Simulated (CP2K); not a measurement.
**BNH3F3 (SMILES [NH3+][B-](F)(F)F) at BLYP-D3(BJ)/DZVP-MOLOPT-SR-GTH (core potential)**

What is the vertical singlet–triplet gap of BNH3F3 at BLYP-D3(BJ)/DZVP-MOLOPT-SR-GTH (core potential)? 

Program for the calculation: CP2K 2026.2.

3 further runs of the same task are left out: 2 that didn't finish, 1 set aside as unsound or not needed.

## (1) The structure to begin with

The species is BNH3F3 (8 atoms), meant as a singlet with charge 0. SMILES: `[NH3+][B-](F)(F)F`. Geometry: relaxed at PBE0-D4/def2-TZVP.

Bond lengths: N1–B2 1.674 Å, B2–F3 1.368 Å, B2–F4 1.368 Å, B2–F5 1.368 Å, N1–H6 1.015 Å, N1–H7 1.015 Å, N1–H8 1.015 Å. Some angles: N1–B2–F3 104.1°, N1–B2–F4 104.1°, N1–B2–F5 104.1°, F3–B2–F4 114.2°, F3–B2–F5 114.2°, F4–B2–F5 114.2°, B2–N1–H6 110.1°, B2–N1–H7 110.1°, B2–N1–H8 110.1°, H6–N1–H7 108.9°.

## (2) A single-point energy at BLYP-D3(BJ)/DZVP-MOLOPT-SR-GTH (core potential)

The input, molecule.xyz:

```xyz
8

N     -0.501800    -0.052400     0.645700
B      0.531500     0.038700    -0.668100
F      1.521100    -0.860400    -0.378100
F     -0.251400    -0.312100    -1.733900
F      0.943600     1.343300    -0.679400
H     -1.280300     0.587300     0.522000
H     -0.006300     0.194600     1.496700
H     -0.864300    -0.996100     0.739300
```

The input, job.inp:

```
&GLOBAL
 PROJECT job
 RUN_TYPE ENERGY
 PRINT_LEVEL MEDIUM
&END GLOBAL

&FORCE_EVAL
 METHOD Quickstep
 &DFT
  BASIS_SET_FILE_NAME BASIS_MOLOPT
  POTENTIAL_FILE_NAME GTH_POTENTIALS
  CHARGE 0
  MULTIPLICITY 1
  &QS
   METHOD GPW
   EPS_DEFAULT 1.0E-10
  &END QS
  &MGRID
   CUTOFF 400
   REL_CUTOFF 50
   NGRIDS 4
  &END MGRID
  &POISSON
   PERIODIC NONE
   POISSON_SOLVER MULTIPOLE
  &END POISSON
  &SCF
   SCF_GUESS ATOMIC
   EPS_SCF 1.0E-06
   MAX_SCF 100
   ADDED_MOS 3
   &DIAGONALIZATION
    ALGORITHM STANDARD
   &END DIAGONALIZATION
   &MIXING
    METHOD DIRECT_P_MIXING
    ALPHA 0.4
   &END MIXING
  &END SCF
  &XC
   &XC_FUNCTIONAL BLYP
   &END XC_FUNCTIONAL
   &VDW_POTENTIAL
    POTENTIAL_TYPE PAIR_POTENTIAL
    &PAIR_POTENTIAL
     TYPE DFTD3(BJ)
     PARAMETER_FILE_NAME dftd3.dat
     REFERENCE_FUNCTIONAL BLYP
     R_CUTOFF 15
    &END PAIR_POTENTIAL
   &END VDW_POTENTIAL
  &END XC
  &PRINT
   &MOMENTS
    PERIODIC F
    REFERENCE COM
    MAX_MOMENT 1
   &END MOMENTS
   &MO ON
    ENERGIES T
    OCCUPATION_NUMBERS T
    NDIGITS 6
    &EACH
     QS_SCF 0
    &END EACH
    ADD_LAST NUMERIC
   &END MO
   &HIRSHFELD OFF
   &END HIRSHFELD
  &END PRINT
 &END DFT
 &SUBSYS
  &CELL
   ABC [angstrom] 9.8 9.3 10.2
   PERIODIC NONE
  &END CELL
  &TOPOLOGY
   COORD_FILE_NAME molecule.xyz
   COORD_FILE_FORMAT XYZ
   &CENTER_COORDINATES
   &END CENTER_COORDINATES
  &END TOPOLOGY
  &KIND N
   BASIS_SET DZVP-MOLOPT-SR-GTH-q5
   POTENTIAL GTH-BLYP-q5
  &END KIND
  &KIND B
   BASIS_SET DZVP-MOLOPT-SR-GTH-q3
   POTENTIAL GTH-BLYP-q3
  &END KIND
  &KIND F
   BASIS_SET DZVP-MOLOPT-SR-GTH-q7
   POTENTIAL GTH-BLYP-q7
  &END KIND
  &KIND H
   BASIS_SET DZVP-MOLOPT-SR-GTH-q1
   POTENTIAL GTH-BLYP-q1
  &END KIND
 &END SUBSYS
&END FORCE_EVAL
```

Run with:

```sh
$ OMP_NUM_THREADS=1 cp2k.psmp job.inp > job.out
```

The program printed:

```text
CP2K| version string:                                       CP2K version 2026.2
[...]
 GLOBAL| Method name                                                        CP2K
[...]
 GLOBAL| Run type                                                         ENERGY
[...]
 DFT| Spin restricted Kohn-Sham (RKS) calculation                            RKS
 DFT| Multiplicity                                                             1
[...]
 DFT| Charge                                                                   0
[...]
 FUNCTIONAL| BECKE88:
 FUNCTIONAL| LYP:
[...]
 QS| Method:                                                                 GPW
[...]
 QS| Density cutoff [a.u.]:                                                200.0
[...]
 QS| Relative density cutoff [a.u.]:                                        25.0
[...]
                             - Atoms:                                          8
[...]
                             - Spherical basis functions:                     80
[...]
 Number of electrons:                                                         32
[...]
     1 P_Mix/Diag. 0.40E+00    0.8     1.57751655       -87.0387249423 -8.70E+01
[...]
    15 DIIS/Diag.  0.46E-06    0.8     0.00000084       -87.4570850395 -8.75E-12
  *** SCF run converged in    15 steps ***
[...]
  Overlap energy of the core charge distribution:               0.00000151281507
  Self energy of the core charge distribution:               -229.06992804953515
  Core Hamiltonian energy:                                     65.81127365267581
  Hartree energy:                                              94.59052887192415
  Exchange-correlation energy:                                -18.78063950403800
  Dispersion energy:                                           -0.00832152336807
  Total energy:                                               -87.45708503952622
[...]
                     Mulliken Population Analysis
 #  Atom  Element  Kind  Atomic population                           Net charge
       1     N        1          5.049508                             -0.049508
       2     B        2          2.547858                              0.452142
       3     F        3          7.282002                             -0.282002
       4     F        3          7.281555                             -0.281555
       5     F        3          7.280326                             -0.280326
       6     H        4          0.852897                              0.147103
       7     H        4          0.852977                              0.147023
       8     H        4          0.852876                              0.147124
 # Total charge                             32.000000                  0.000000
[...]
  Dipole moment [Debye]
    X= -0.3744903E+01 Y= -0.3417825E+00 Z=  0.4768719E+01  Total=      6.0730385
 ENERGY| Total FORCE_EVAL ( QS ) energy [hartree]            -87.457085039526220
[...]
```

Run time: 14 s. Hardware: 1 thread of Intel Xeon 6975P-C (Granite Rapids), shared host; peak memory 0.82 GiB.

## (3) The triplet, same level

The input, gas.inp:

```
&GLOBAL
 PROJECT gas
 RUN_TYPE ENERGY
 PRINT_LEVEL MEDIUM
&END GLOBAL

&FORCE_EVAL
 METHOD QS
 &DFT
  BASIS_SET_FILE_NAME BASIS_MOLOPT
  POTENTIAL_FILE_NAME GTH_POTENTIALS
  CHARGE 0
  MULTIPLICITY 3
  UKS T
  ! Quickstep
  &QS
   METHOD GPW
   EPS_DEFAULT 1.0E-10
  &END QS
  ! plane-wave cutoff in Ry
  &MGRID
   CUTOFF 400
   REL_CUTOFF 50
   NGRIDS 4
  &END MGRID
  &POISSON
   PERIODIC NONE
   POISSON_SOLVER MULTIPOLE
  &END POISSON
  ! self-consistent field
  &SCF
   SCF_GUESS ATOMIC
   EPS_SCF 1.0E-06
   MAX_SCF 40
   &OT ON
    MINIMIZER CG
    PRECONDITIONER FULL_SINGLE_INVERSE
   &END OT
   &OUTER_SCF
    EPS_SCF 1.0E-06
    MAX_SCF 10
   &END OUTER_SCF
  &END SCF
  ! functional
  &XC
   &XC_FUNCTIONAL BLYP
   &END XC_FUNCTIONAL
   &VDW_POTENTIAL
    POTENTIAL_TYPE PAIR_POTENTIAL
    &PAIR_POTENTIAL
     TYPE DFTD3(BJ)
     PARAMETER_FILE_NAME dftd3.dat
     REFERENCE_FUNCTIONAL BLYP
     R_CUTOFF 15
    &END PAIR_POTENTIAL
   &END VDW_POTENTIAL
  &END XC
  &PRINT
   &MOMENTS
    PERIODIC F
    REFERENCE COM
    MAX_MOMENT 1
   &END MOMENTS
   &MO_CUBES
    NLUMO 3
    NHOMO -1
    WRITE_CUBE F
   &END MO_CUBES
   &HIRSHFELD OFF
   &END HIRSHFELD
  &END PRINT
 &END DFT
 ! structure
 &SUBSYS
  &CELL
   ABC [angstrom] 9.8 9.3 10.2
   PERIODIC NONE
  &END CELL
  &COORD
   UNIT bohr
   N     -0.9482646    -0.0990216     1.2201962
   B      1.0043894     0.0731324    -1.2625260
   F      2.8744624    -1.6259204    -0.7145054
   F     -0.4750771    -0.5897835    -3.2765961
   F      1.7831456     2.5384691    -1.2838799
   H     -2.4194164     1.1098362     0.9864370
   H     -0.0119053     0.3677407     2.8283531
   H     -1.6332903    -1.8823562     1.3970745
  &END COORD
  &TOPOLOGY
   &CENTER_COORDINATES
   &END CENTER_COORDINATES
  &END TOPOLOGY
  &KIND N
   BASIS_SET DZVP-MOLOPT-SR-GTH-q5
   POTENTIAL GTH-BLYP-q5
  &END KIND
  &KIND B
   BASIS_SET DZVP-MOLOPT-SR-GTH-q3
   POTENTIAL GTH-BLYP-q3
  &END KIND
  &KIND F
   BASIS_SET DZVP-MOLOPT-SR-GTH-q7
   POTENTIAL GTH-BLYP-q7
  &END KIND
  &KIND H
   BASIS_SET DZVP-MOLOPT-SR-GTH-q1
   POTENTIAL GTH-BLYP-q1
  &END KIND
 &END SUBSYS
&END FORCE_EVAL
```

Run with:

```sh
$ OMP_NUM_THREADS=1 cp2k.psmp -i gas.inp > gas.out 2>&1
```

The program printed:

```text
CP2K| version string:                                       CP2K version 2026.2
[...]
 GLOBAL| Method name                                                        CP2K
[...]
 GLOBAL| Run type                                                         ENERGY
[...]
 DFT| Spin unrestricted (spin-polarized) Kohn-Sham calculation               UKS
 DFT| Multiplicity                                                             3
[...]
 DFT| Charge                                                                   0
[...]
 FUNCTIONAL| BECKE88:
 FUNCTIONAL| LYP:
[...]
 QS| Method:                                                                 GPW
[...]
 QS| Density cutoff [a.u.]:                                                200.0
[...]
 QS| Relative density cutoff [a.u.]:                                        25.0
[...]
                             - Atoms:                                          8
[...]
                             - Spherical basis functions:                     80
[...]
 Number of electrons:                                                         17
[...]
     1 OT CG       0.80E-01    1.6     0.10708728       -82.0646546451 -8.21E+01
[...]
    29 OT CG       0.12E+00    1.7     0.00000098       -87.0899837563 -2.97E-10
  *** SCF run converged in    29 steps ***
[...]
  Overlap energy of the core charge distribution:               0.00000151281519
  Self energy of the core charge distribution:               -229.06992804953515
  Core Hamiltonian energy:                                     65.81955246904542
  Hartree energy:                                              94.80869586235075
  Exchange-correlation energy:                                -18.63998402755757
  Dispersion energy:                                           -0.00832152338737
  Total energy:                                               -87.08998375626872
[...]
                     Mulliken Population Analysis
 #  Atom  Element  Kind  Atomic population (alpha,beta) Net charge  Spin moment
       1     N        1         2.879890     2.137221    -0.017110     0.742669
       2     B        2         1.727303     1.259018     0.013680     0.468285
       3     F        3         3.643242     3.486524    -0.129766     0.156718
       4     F        3         3.642603     3.487949    -0.130551     0.154654
       5     F        3         3.642381     3.486043    -0.128424     0.156337
       6     H        4         0.488596     0.380936     0.130468     0.107661
       7     H        4         0.487530     0.381339     0.131131     0.106191
       8     H        4         0.488456     0.380971     0.130573     0.107485
 # Total charge and spin       17.000000    15.000000    -0.000000     2.000000
[...]
  Dipole moment [Debye]
    X= -0.4107501E+00 Y= -0.5534609E-01 Z=  0.5518466E+00  Total=      0.6901547
[...]
 HOMO - LUMO gap [eV] :    0.475215
 ENERGY| Total FORCE_EVAL ( QS ) energy [hartree]            -87.089983756268722
[...]
```

Wall time 3.1 min (1 thread of Intel Xeon 6975P-C (Granite Rapids), shared host); peak memory 1 GiB.

## (4) Summary of results

Level: BLYP-D3(BJ)/DZVP-MOLOPT-SR-GTH (core potential).

```
                                        quantity          value
                           singlet: total energy   -87.45709 Eh
                          singlet: dipole moment         6.07 D
                            singlet: HOMO energy       -7.99 eV
                            singlet: LUMO energy        1.05 eV
                          singlet: HOMO–LUMO gap        9.04 eV
                      singlet: dispersion energy  -21.85 kJ/mol
                           triplet: total energy   -87.08998 Eh
                          triplet: dipole moment         0.69 D
     triplet: HOMO energy (highest over α and β)        0.76 eV
                      triplet: dispersion energy  -21.85 kJ/mol
                                   triplet: ⟨S²⟩          2.003
vertical energy of the triplet above the singlet       9.989 eV
```

In words: At this shape the triplet lies 9.99 eV (230 kcal/mol) above the singlet.
